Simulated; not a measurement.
# Ba4GaSn3: one candidate structure, part 2 of 3

Where does Ba4GaSn3 go from the start given, VCu3S4 type (P-43m, No. 215)?

DFT PBE, scalar-relativistic, plane waves, PAW. Earlier steps stand in the parts before.

**3. Rough relaxation on the coarse mesh**

Input file input.yaml:

```yaml
crystal:
  lattice:
    - [6.9906474317, 0.0, 0.0]
    - [0.0, 6.9906474317, 0.0]
    - [0.0, 0.0, 6.9906474317]
  atoms:
    - { symbol: Ba, position: [0.235, 0.235, 0.235] }
    - { symbol: Ba, position: [0.235, 0.765, 0.765] }
    - { symbol: Ba, position: [0.765, 0.765, 0.235] }
    - { symbol: Ba, position: [0.765, 0.235, 0.765] }
    - { symbol: Ga, position: [0.0, 0.0, 0.0] }
    - { symbol: Sn, position: [0.5, 0.0, 0.0] }
    - { symbol: Sn, position: [0.0, 0.5, 0.0] }
    - { symbol: Sn, position: [0.0, 0.0, 0.5] }
basis:
  ecutwfc: 420
kpoints:
  mp_grid: { grid: [4, 4, 4] }
hamiltonian:
  xc: pbe
scf:
  occupations: { method: gaussian, width: 0.1 }
  lower_state_search: "off"
output:
  forces: true
  stress: true
  eigenvalues: true
relax:
  adjacent_minimum: "off"
  f_tol: 0.04
  max_steps: 70
  cell: { stress_tol: 0.4 }
```

On the command line:

```console
$ dft run input.yaml --threads 1 --pin off --max-ram 2560MiB --backend cpu --events-out ev --progress --plain --runs-dir out
```

What it wrote:

```text
Warning: RAYON_NUM_THREADS=1 ignored (pool sized by the plan → 1); use --threads N
Engine: dft, aarch64-unknown-linux-gnu
Pseudopotentials: kind: paw
Pseudopotential: Ba, paw, valence charge 10, recommended cutoff 420 eV (normal), Ba.paw
Pseudopotential: Ga, paw, valence charge 13, recommended cutoff 420 eV (normal), Ga.paw
Pseudopotential: Sn, paw, valence charge 14, recommended cutoff 420 eV (normal), Sn.paw
Functional definition: PBE
  parameter kappa = 0.804
  parameter beta = 0.06672455060314922
  exchange = pbe_x(kappa = kappa, mu = beta*pi^2/3)
  correlation = pbe_c(beta = beta)
Crystal: 8 atoms, lattice volume = 341.627 Å³
Basis set: ecut = 420 eV, 6667 PW (Γ), exchange–correlation on 96×96×96 points (8 copies of the dense FFT grid, shifted against one another)
Bands: 57, of which v1, the nominal top of the filled ones, is band 48 counted from 1 (47 counted from 0)
Symmetry: 24 space group operations
Space group: P-43m (ITA 215), of the structure as read, at distance tolerance 7.0e-5 Å
k-points: 10 of 64 (time reversal used)
Non-local potential: Ba, projectors of the file, l = 0: 3, l = 1: 2, l = 2: 2, l = 3: 2
Non-local potential: Ga, projectors of the file, l = 0: 2, l = 1: 2, l = 2: 3, l = 3: 1
Non-local potential: Sn, projectors of the file, l = 0: 2, l = 1: 2, l = 2: 2, l = 3: 2
PAW form: soft (Blöchl's): semilocal exchange-correlation on the pseudo side does not see the compensation charge
PAW one-centre angular grid: Ba, 194 points (default); XC on 64 Gauss nodes
PAW one-centre angular grid: Ga, 590 points (default); XC on 64 Gauss nodes
PAW one-centre angular grid: Sn, 590 points (default); XC on 64 Gauss nodes
Initial density: superposition of atomic densities (neutral atoms: chi_scale 0, normalization atom), corrected by the library's trained network
Initial wavefunctions: pseudopotential atomic-orbital guess
Functional: x = pbe(κ = 0.804, μ = 0.2195149727645171), c = pbe(β = 0.06672455060314922)
SCF iter   1: F=—  HF=-45649.322738 eV  |F-HF|=—  |Δ(HF+E_count)|=         —  Δρ=3.69e-3  dr2=8.43e-2  ethr=1.77e-3  ⟨swp⟩=11.9  Hψ=3063  notcnv=0
preconditioner: auto → LDOS  [metal: Δε(μ)=0.041 eV  Ē_g=10.774 eV  σ=0.100 eV  W_gap=0.23  n_scr=80 (ndim 8)  ℏωp=15.2 eV  f_vac=0.136  D(μ)=6.55/eV (n_scr^D=32)  β→1.0]
SCF iter   2: F=—  HF=-45649.310905 eV  |F-HF|=—  |Δ(HF+E_count)|=   1.18e-2  Δρ=1.06e-3  dr2=4.61e-3  ethr=8.88e-5  ⟨swp⟩=2.0  Hψ=866  notcnv=0  defer=8
SCF iter   3: F=—  HF=-45649.312888 eV  |F-HF|=—  |Δ(HF+E_count)|=   1.98e-3  Δρ=4.56e-4  dr2=9.05e-4  ethr=4.85e-6  ⟨swp⟩=2.0  Hψ=987  notcnv=0  defer=8
SCF iter   4: F=—  HF=-45649.313066 eV  |F-HF|=—  |Δ(HF+E_count)|=   1.78e-4  Δρ=3.65e-4  dr2=4.61e-4  ethr=9.52e-7  ⟨swp⟩=2.0  Hψ=987  notcnv=0  defer=8
SCF iter   5: F=—  HF=-45649.312855 eV  |F-HF|=—  |Δ(HF+E_count)|=   2.10e-4  Δρ=1.07e-4  dr2=5.30e-5  ethr=4.85e-7  ⟨swp⟩=2.0  Hψ=826  notcnv=0  defer=8
SCF iter   6: F=—  HF=-45649.312984 eV  |F-HF|=—  |Δ(HF+E_count)|=   1.28e-4  Δρ=2.69e-5  dr2=3.42e-6  ethr=5.58e-8  ⟨swp⟩=2.0  Hψ=987  notcnv=0  defer=8
SCF iter   7: F=—  HF=-45649.312985 eV  |F-HF|=—  |Δ(HF+E_count)|=   8.51e-7  Δρ=5.51e-6  dr2=2.01e-7  ethr=3.60e-9  ⟨swp⟩=2.0  Hψ=837  notcnv=0  defer=8
SCF iter   8: F=-45649.312985 eV  HF=-45649.312985 eV  |F-HF|=1.83e-9  |Δ(HF+E_count)|=   4.99e-8  Δρ=1.35e-6  dr2=8.65e-9  ethr=1.05e-10  ⟨swp⟩=12.6  Hψ=2866  notcnv=0
SCF 1 converged in 8 iterations: F = -45649.312985 eV  dr2 = 8.65e-9
relax step   1: F+E_penalty+E_count = -45649.31298479 eV  Δ(F+E_penalty+E_count) = +0.000e0 eV  max|allowed force component| = 1.853e0 eV/Å  Δτ_max = 0.0000 Å  P = +10.335 GPa  Ω = 341.627 Å³  (8 SCF iters, dr2 threshold 1.00e-7 eV, accepted)
Crystal: 8 atoms, lattice volume = 370.319 Å³
Basis set: ecut = 420 eV, 7123 PW (Γ), exchange–correlation on 96×96×96 points (8 copies of the dense FFT grid, shifted against one another)
Initial density: handed on by an earlier stage of this run
Initial wavefunctions: those handed on with the density
iter 1 solved again at ethr=2.72e-3 eV; its pass at ethr=3.10e-3 eV (dr2=2.58e0 eV) is discarded
SCF iter   1: F=—  HF=-45652.791938 eV  |F-HF|=—  |Δ(HF+E_count)|=         —  Δρ=9.94e-3  dr2=2.59e0  ethr=2.72e-3  ⟨swp⟩=1.0  Hψ=3397  notcnv=0
preconditioner: auto → LDOS  [metal: Δε(μ)=0.014 eV  Ē_g=10.449 eV  σ=0.100 eV  W_gap=0.08  n_scr=80 (ndim 8)  ℏωp=14.6 eV  f_vac=0.112  D(μ)=13.03/eV (n_scr^D=92)  β→1.0]
SCF iter   2: F=—  HF=-45652.278170 eV  |F-HF|=—  |Δ(HF+E_count)|=   5.14e-1  Δρ=5.60e-3  dr2=1.90e-1  ethr=2.72e-3  ⟨swp⟩=3.9  Hψ=1102  notcnv=0  defer=3
SCF iter   3: F=—  HF=-45652.319040 eV  |F-HF|=—  |Δ(HF+E_count)|=   4.09e-2  Δρ=4.04e-3  dr2=7.42e-2  ethr=2.01e-4  ⟨swp⟩=2.9  Hψ=1256  notcnv=0  defer=24
SCF iter   4: F=—  HF=-45652.281423 eV  |F-HF|=—  |Δ(HF+E_count)|=   3.76e-2  Δρ=1.69e-3  dr2=1.40e-2  ethr=7.81e-5  ⟨swp⟩=2.2  Hψ=928  notcnv=0  defer=23
SCF iter   5: F=—  HF=-45652.280535 eV  |F-HF|=—  |Δ(HF+E_count)|=   8.89e-4  Δρ=4.94e-4  dr2=2.45e-3  ethr=1.47e-5  ⟨swp⟩=2.0  Hψ=915  notcnv=0  defer=23
SCF iter   6: F=—  HF=-45652.280655 eV  |F-HF|=—  |Δ(HF+E_count)|=   1.21e-4  Δρ=1.28e-4  dr2=1.11e-4  ethr=2.58e-6  ⟨swp⟩=2.0  Hψ=905  notcnv=0  defer=23
SCF iter   7: F=—  HF=-45652.280804 eV  |F-HF|=—  |Δ(HF+E_count)|=   1.49e-4  Δρ=5.07e-5  dr2=1.69e-5  ethr=1.17e-7  ⟨swp⟩=2.0  Hψ=1040  notcnv=0  defer=23
SCF iter   8: F=—  HF=-45652.280814 eV  |F-HF|=—  |Δ(HF+E_count)|=   9.92e-6  Δρ=1.74e-5  dr2=1.75e-6  ethr=1.78e-8  ⟨swp⟩=2.0  Hψ=986  notcnv=0  defer=23
SCF iter   9: F=-45652.280814 eV  HF=-45652.280814 eV  |F-HF|=1.44e-7  |Δ(HF+E_count)|=   8.77e-8  Δρ=4.72e-6  dr2=1.34e-7  ethr=8.42e-10  ⟨swp⟩=14.3  Hψ=3323  notcnv=0
SCF 2 converged in 9 iterations: F = -45652.280814 eV  dr2 = 1.34e-7
relax step   2: F+E_penalty+E_count = -45652.28081387 eV  Δ(F+E_penalty+E_count) = -2.968e0 eV  max|allowed force component| = 7.280e-1 eV/Å  Δτ_max = 0.1977 Å  P = +4.316 GPa  Ω = 370.319 Å³  energy of the carried Pulay correction = -1.801e-3 eV  (9 SCF iters, dr2 threshold 8.00e-7 eV, accepted)
Crystal: 8 atoms, lattice volume = 403.361 Å³
Basis set: ecut = 420 eV, 7881 PW (Γ), exchange–correlation on 96×96×96 points (8 copies of the dense FFT grid, shifted against one another)
iter 1 solved again at ethr=6.03e-4 eV; its pass at ethr=3.10e-3 eV (dr2=5.72e-1 eV) is discarded
SCF iter   1: F=—  HF=-45653.275728 eV  |F-HF|=—  |Δ(HF+E_count)|=         —  Δρ=4.57e-3  dr2=5.74e-1  ethr=6.03e-4  ⟨swp⟩=1.9  Hψ=3635  notcnv=0
preconditioner: auto → LDOS  [metal: Δε(μ)=0.011 eV  Ē_g=3.791 eV  σ=0.100 eV  W_gap=0.06  n_scr=80 (ndim 8)  ℏωp=8.9 eV  f_vac=0.100  D(μ)=13.82/eV (n_scr^D=92)  β→1.0]
SCF iter   2: F=—  HF=-45653.151232 eV  |F-HF|=—  |Δ(HF+E_count)|=   1.24e-1  Δρ=2.69e-3  dr2=3.91e-2  ethr=6.03e-4  ⟨swp⟩=3.8  Hψ=1030  notcnv=0
SCF iter   3: F=—  HF=-45653.179129 eV  |F-HF|=—  |Δ(HF+E_count)|=   2.79e-2  Δρ=2.24e-3  dr2=2.54e-2  ethr=4.12e-5  ⟨swp⟩=2.8  Hψ=1241  notcnv=0  defer=6
SCF iter   4: F=—  HF=-45653.165230 eV  |F-HF|=—  |Δ(HF+E_count)|=   1.39e-2  Δρ=7.28e-4  dr2=5.38e-3  ethr=2.67e-5  ⟨swp⟩=3.0  Hψ=921  notcnv=0  defer=7
SCF iter   5: F=—  HF=-45653.167942 eV  |F-HF|=—  |Δ(HF+E_count)|=   2.71e-3  Δρ=3.08e-4  dr2=1.39e-3  ethr=5.66e-6  ⟨swp⟩=2.0  Hψ=915  notcnv=0  defer=7
SCF iter   6: F=—  HF=-45653.167884 eV  |F-HF|=—  |Δ(HF+E_count)|=   5.83e-5  Δρ=1.20e-4  dr2=9.03e-5  ethr=1.46e-6  ⟨swp⟩=2.0  Hψ=978  notcnv=0  defer=7
SCF iter   7: F=—  HF=-45653.168091 eV  |F-HF|=—  |Δ(HF+E_count)|=   2.08e-4  Δρ=4.47e-5  dr2=1.58e-5  ethr=9.51e-8  ⟨swp⟩=2.0  Hψ=1017  notcnv=0  defer=7
SCF iter   8: F=—  HF=-45653.168091 eV  |F-HF|=—  |Δ(HF+E_count)|=   6.88e-8  Δρ=1.64e-5  dr2=1.39e-6  ethr=1.66e-8  ⟨swp⟩=2.0  Hψ=998  notcnv=0  defer=7
SCF iter   9: F=-45653.168091 eV  HF=-45653.168091 eV  |F-HF|=5.18e-8  |Δ(HF+E_count)|=   1.12e-7  Δρ=3.69e-6  dr2=8.54e-8  ethr=8.42e-10  ⟨swp⟩=12.4  Hψ=3297  notcnv=0
SCF 3 converged in 9 iterations: F = -45653.168091 eV  dr2 = 8.54e-8
relax step   3: F+E_penalty+E_count = -45653.16809107 eV  Δ(F+E_penalty+E_count) = -8.873e-1 eV  max|allowed force component| = 2.755e-1 eV/Å  Δτ_max = 0.0940 Å  P = +1.381 GPa  Ω = 403.361 Å³  energy of the carried Pulay correction = -3.703e-3 eV  (9 SCF iters, dr2 threshold 8.00e-7 eV, accepted)
[... 14 lines left out ...]
relax step   4: F+E_penalty+E_count = -45653.37097388 eV  Δ(F+E_penalty+E_count) = -2.029e-1 eV  max|allowed force component| = 3.759e-2 eV/Å  Δτ_max = 0.2000 Å  P = -0.537 GPa  Ω = 424.342 Å³  energy of the carried Pulay correction = -4.827e-3 eV  (10 SCF iters, dr2 threshold 8.00e-7 eV, accepted)
[... 12 lines left out ...]
relax step   5: F+E_penalty+E_count = -45653.39562129 eV  Δ(F+E_penalty+E_count) = -2.465e-2 eV  max|allowed force component| = 2.635e-2 eV/Å  Δτ_max = 0.0133 Å  P = -0.024 GPa  Ω = 411.307 Å³  energy of the carried Pulay correction = -4.136e-3 eV  (7 SCF iters, dr2 threshold 7.22e-7 eV, accepted)
[... 15 lines left out ...]
relax step   6: F+E_penalty+E_count = -45653.40073993 eV  Δ(F+E_penalty+E_count) = -5.119e-3 eV  max|allowed force component| = 8.962e-3 eV/Å  Δτ_max = 0.0332 Å  P = -0.010 GPa  Ω = 406.724 Å³  energy of the carried Pulay correction = -3.888e-3 eV  (10 SCF iters, accepted)
Basis set: ecut = 420 eV, 8025 PW (Γ), exchange–correlation on 100×100×100 points (8 copies of the dense FFT grid, shifted against one another)
Initial wavefunctions: pseudopotential atomic-orbital guess (no wavefunctions were taken with the density)
iter 1 solved again at ethr=1.42e-6 eV; its pass at ethr=3.10e-3 eV (dr2=1.34e-3 eV) is discarded
SCF iter   1: F=—  HF=-45653.389408 eV  |F-HF|=—  |Δ(HF+E_count)|=         —  Δρ=4.66e-4  dr2=3.30e-5  ethr=1.42e-6  ⟨swp⟩=3.1  Hψ=4217  notcnv=0
preconditioner: auto → Kerker (q_TF=auto, 2.141 Å⁻¹)  [metal: Δε(μ)=0.008 eV  Ē_g=3.754 eV  σ=0.100 eV  W_gap=0.05  n_scr=80 (ndim 8)  ℏωp=8.8 eV  f_vac=0.004  D(μ)=13.79/eV (n_scr^D=92)]
SCF iter   2: F=—  HF=-45653.400401 eV  |F-HF|=—  |Δ(HF+E_count)|=   1.10e-2  Δρ=2.36e-4  dr2=6.04e-6  ethr=3.47e-8  ⟨swp⟩=3.0  Hψ=1126  notcnv=0
SCF iter   3: F=—  HF=-45653.403603 eV  |F-HF|=—  |Δ(HF+E_count)|=   3.20e-3  Δρ=4.99e-5  dr2=6.17e-7  ethr=6.36e-9  ⟨swp⟩=2.4  Hψ=866  notcnv=0
SCF iter   4: F=—  HF=-45653.403762 eV  |F-HF|=—  |Δ(HF+E_count)|=   1.58e-4  Δρ=6.72e-6  dr2=1.49e-7  ethr=6.49e-10  ⟨swp⟩=2.0  Hψ=842  notcnv=0
SCF iter   5: F=—  HF=-45653.403763 eV  |F-HF|=—  |Δ(HF+E_count)|=   9.08e-7  Δρ=2.23e-6  dr2=5.52e-8  ethr=1.57e-10  ⟨swp⟩=2.0  Hψ=804  notcnv=0
SCF iter   6: F=—  HF=-45653.403763 eV  |F-HF|=—  |Δ(HF+E_count)|=   6.46e-8  Δρ=7.26e-7  dr2=6.39e-9  ethr=5.81e-11  ⟨swp⟩=2.0  Hψ=685  notcnv=0
SCF iter   7: F=-45653.403763 eV  HF=-45653.403763 eV  |F-HF|=2.37e-9  |Δ(HF+E_count)|=  3.64e-11  Δρ=3.19e-7  dr2=8.66e-10  ethr=5.39e-12  ⟨swp⟩=7.8  Hψ=2456  notcnv=0
SCF 7 converged in 7 iterations: F = -45653.403763 eV  dr2 = 8.66e-10
relax step   7: F+E_penalty+E_count = -45653.40376278 eV  Δ(F+E_penalty+E_count) = -3.023e-3 eV  max|allowed force component| = 8.854e-3 eV/Å  Δτ_max = 0.0000 Å  P = -0.008 GPa  Ω = 406.724 Å³  stress off target by 7.70e-3 GPa  SCF on the basis re-selected at this cell (its energy is not comparable with the rows above)  (7 SCF iters)
basis re-selected at this cell: Δ(F+E_penalty+E_count) = -3.023e-3 eV, ΔP = +0.003 GPa vs the last step (what re-selecting the basis moved, of the pressure what is left beyond the Pulay correction that the steps carried, after the strain that the cell walked since its last selection, with what the two solves' SCF thresholds leave and, on support functions, any second-order correction that the steps lacked; it is no measure of the basis error at this ecutwfc). The dense FFT grid was sized anew with the basis: this SCF ran on 50×50×50 points, the steps before it on 48×48×48, so part of this shift can come from that change (see relax.cell in the input reference). This SCF's stress stands 7.70e-3 GPa from its target on what of the cell is left free (relax.cell.stress_tol is 4.00e-1 GPa) and its largest allowed force component is 8.85e-3 eV/Å (relax.f_tol is 4.00e-2 eV/Å): within both
SCF converged after 7 iterations
Free energy (F): -45653.403763 eV
Harris-Foulkes:  -45653.403763 eV  (|F-HF|=2.37e-9)
Internal energy: -45653.334827 eV  (E = F + TS)
E sigma→0 (E₀):  -45653.369295 eV
Entropy (-TS):   -0.068935 eV (-8.617 meV/atom)
Fermi energy:    5.289163 eV
--- Per-component energies (eV) ---
  E_band       = -874.574148
  E_kinetic    = 1342.078382
  E_local      = -8760.818077  (includes V_loc(G=0)·N_el)
  E_nonlocal   = 552.538570
  E_hartree    = 4241.694488
  E_xc         = -1882.943916
  E_vxc        = -880.103058  (∫ρ·V_xc dr)
  E_paw        = -35295.827582  (= ΣΔE_a)
  E_vpaw       = -1611.660261  (= ΣTr[D̂ρ^β])
  E_aug_tail   = -0.000112  (compensation charges beyond the density's cutoff)
  E_ewald      = -5850.056580
  E_smearing   = -0.068935  (= −TS)
  E_closure    = 0.000000  (closes the sum)
  Σ components = -45653.403763   (vs F -45653.403763, Δ=0.00e0)
--- Forces (eV/Å), atoms counted from 1 ---
  atom   1  Ba     0.00885429     0.00885429     0.00885429
  atom   2  Ba     0.00885429    -0.00885429    -0.00885429
  atom   3  Ba    -0.00885429    -0.00885429     0.00885429
  atom   4  Ba    -0.00885429     0.00885429    -0.00885429
  atom   5  Ga     0.00000000    -0.00000000     0.00000000
  atom   6  Sn     0.00000000     0.00000000     0.00000000
  atom   7  Sn    -0.00000000    -0.00000000    -0.00000000
  atom   8  Sn     0.00000000    -0.00000000     0.00000000
  max |Σ_I F_I| component: 2.75e-17 eV/Å
--- Stress (GPa, compression-positive) ---
       -0.007704       0.000000      -0.000000
        0.000000      -0.007704      -0.000000
       -0.000000      -0.000000      -0.007704
  P = ⅓ Tr σ = -0.0077 GPa (-0.077 kbar)
--- Band table (eV; the first three rows and the last of 10) ---
  k-point 0: bands = ["-23.0076", "-22.9959", "-22.9959", "-22.9959", "-15.3761", "-15.3761", "-15.3761", "-15.3753", "-15.3753", "-15.3753", "-15.3724", "-15.3716", "-15.3716", "-15.3505", "-15.3505", "-15.3505", "-15.3296", "-15.3296", "-15.3282", "-9.5460", "-9.5460", "-9.5460", "-9.5365", "-9.5365", "-8.4563", "-8.3209", "-8.3209", "-8.2941", "-8.2941", "-8.2941", "-8.1965", "-8.1965", "-8.1965", "-8.1633", "-8.1633", "-8.1633", "-1.5295", "-0.6999", "-0.6999", "0.7652", "3.6202", "3.6202", "3.6202", "4.8201", "4.8201", "4.8201", "5.1184", "5.5215", "5.5215", "5.5215", "6.4215", "6.4215", "6.8485", "7.2092", "7.2092", "7.2092", "8.2227"]
  k-point 1: bands = ["-23.0066", "-22.9969", "-22.9959", "-22.9959", "-15.3764", "-15.3764", "-15.3761", "-15.3753", "-15.3751", "-15.3751", "-15.3723", "-15.3716", "-15.3716", "-15.3506", "-15.3505", "-15.3505", "-15.3296", "-15.3294", "-15.3284", "-9.5462", "-9.5460", "-9.5460", "-9.5365", "-9.5364", "-8.4383", "-8.3154", "-8.3032", "-8.2954", "-8.2944", "-8.2944", "-8.2150", "-8.1952", "-8.1952", "-8.1893", "-8.1647", "-8.1647", "-1.4282", "-0.7767", "-0.6980", "0.6531", "3.7523", "3.7523", "3.8126", "4.6969", "4.8428", "4.8428", "5.2939", "5.3121", "5.3121", "5.5271", "6.3702", "6.4271", "6.8888", "6.8888", "7.0452", "7.2198", "7.8038"]
  k-point 2: bands = ["-23.0055", "-22.9980", "-22.9959", "-22.9959", "-15.3766", "-15.3766", "-15.3762", "-15.3753", "-15.3749", "-15.3749", "-15.3722", "-15.3716", "-15.3716", "-15.3507", "-15.3505", "-15.3505", "-15.3295", "-15.3291", "-15.3287", "-9.5464", "-9.5461", "-9.5461", "-9.5365", "-9.5363", "-8.4140", "-8.3328", "-8.2947", "-8.2947", "-8.2635", "-8.2566", "-8.2556", "-8.2385", "-8.1935", "-8.1935", "-8.1665", "-8.1665", "-1.2772", "-0.9083", "-0.6962", "0.5608", "3.8208", "3.9293", "3.9293", "4.8718", "4.8718", "5.0493", "5.0493", "5.1144", "5.2862", "5.5327", "6.4047", "6.4100", "6.4319", "6.6641", "6.6641", "7.5386", "7.6591"]
  k-point 9: bands = ["-23.0031", "-22.9974", "-22.9974", "-22.9974", "-15.3768", "-15.3768", "-15.3768", "-15.3749", "-15.3749", "-15.3749", "-15.3713", "-15.3713", "-15.3713", "-15.3528", "-15.3528", "-15.3463", "-15.3291", "-15.3291", "-15.3291", "-9.5461", "-9.5461", "-9.5461", "-9.5363", "-9.5363", "-8.4390", "-8.3593", "-8.3593", "-8.3593", "-8.2337", "-8.2337", "-8.2337", "-8.1773", "-8.1773", "-8.1650", "-8.1650", "-8.1650", "-0.8929", "-0.8929", "-0.8929", "-0.0966", "4.3086", "4.3086", "4.3086", "5.1838", "5.1838", "5.1854", "5.2687", "5.2687", "5.2687", "6.0582", "6.0582", "6.0582", "6.3102", "7.0484", "7.0484", "7.0484", "8.0141"]
--- Relaxed structure (6 steps of the walk, 6 accepted, 1 SCFs on fresh bases) ---
  F+E_penalty+E_count = -45653.40376278 eV   max|allowed force component| = 8.854e-3 eV/Å   (the final SCF, on the basis selected at the relaxed cell)
  cell:  # Å, volume = 406.7244 Å³
    - [7.4091220067717325, 1.2839532962581571e-33, 2.632114845274353e-33]
    - [3.3382785702712086e-33, 7.4091220067717325, 5.264219102603577e-33]
    - [5.777895376481667e-34, 4.8790330801129946e-33, 7.4091220067717325]
  atoms:
    - { symbol: Ba, position: [0.2772502797360652, 0.2772502797360652, 0.2772502797360652] }
    - { symbol: Ba, position: [0.2772502797360652, 0.7227497202639347, 0.7227497202639347] }
    - { symbol: Ba, position: [0.7227497202639347, 0.7227497202639347, 0.2772502797360652] }
    - { symbol: Ba, position: [0.7227497202639347, 0.2772502797360652, 0.7227497202639347] }
    - { symbol: Ga, position: [4.807890495898927e-19, 1.5974603905728672e-18, 1.2407459344255271e-19] }
    - { symbol: Sn, position: [0.5, 1.5974603905728674e-18, 1.2407459344255223e-19] }
    - { symbol: Sn, position: [4.807890495898923e-19, 0.5, 1.2407459344255339e-19] }
    - { symbol: Sn, position: [4.807890495898927e-19, 1.5974603905728672e-18, 0.5] }
```

It took 2.7 min on 1 thread of Arm Neoverse V1, shared host; peak memory 0.62 GiB.

Step by step:

| step | energy from step 1 (eV/cell) | largest force component (eV/Å) | pressure (GPa) | volume (Å³) |
| --- | --- | --- | --- | --- |
| 1 | 0.0000 | 1.8532 | 10.34 | 341.63 |
| 2 | -2.9678 | 0.7280 | 4.32 | 370.32 |
| 3 | -3.8551 | 0.2755 | 1.38 | 403.36 |
| 4 | -4.0580 | 0.0376 | -0.54 | 424.34 |
| 5 | -4.0826 | 0.0263 | -0.02 | 411.31 |
| 6 | -4.0878 | 0.0090 | -0.01 | 406.72 |
| 7 | -4.0908 | 0.0089 | -0.01 | 406.72 |

Step 1 is the start. Step 7 repeats the geometry before it on a plane-wave basis chosen anew for that cell, so its energy need not be comparable with the rows above.

|  | before | after | change |
| --- | --- | --- | --- |
| a (Å) | 6.991 | 7.409 | +6.0 % |
| b (Å) | 6.991 | 7.409 | +6.0 % |
| c (Å) | 6.991 | 7.409 | +6.0 % |
| volume (Å³/atom) | 42.70 | 50.84 | +19.1 % |
| shortest distance (Å) | 2.845 | 3.341 | +17.4 % |
| space group (0.01 Å) | P-43m | P-43m | same |

The run keeps the 24 symmetry operations of the start, so it could not have lowered the symmetry.

[end of part 2 of 3]
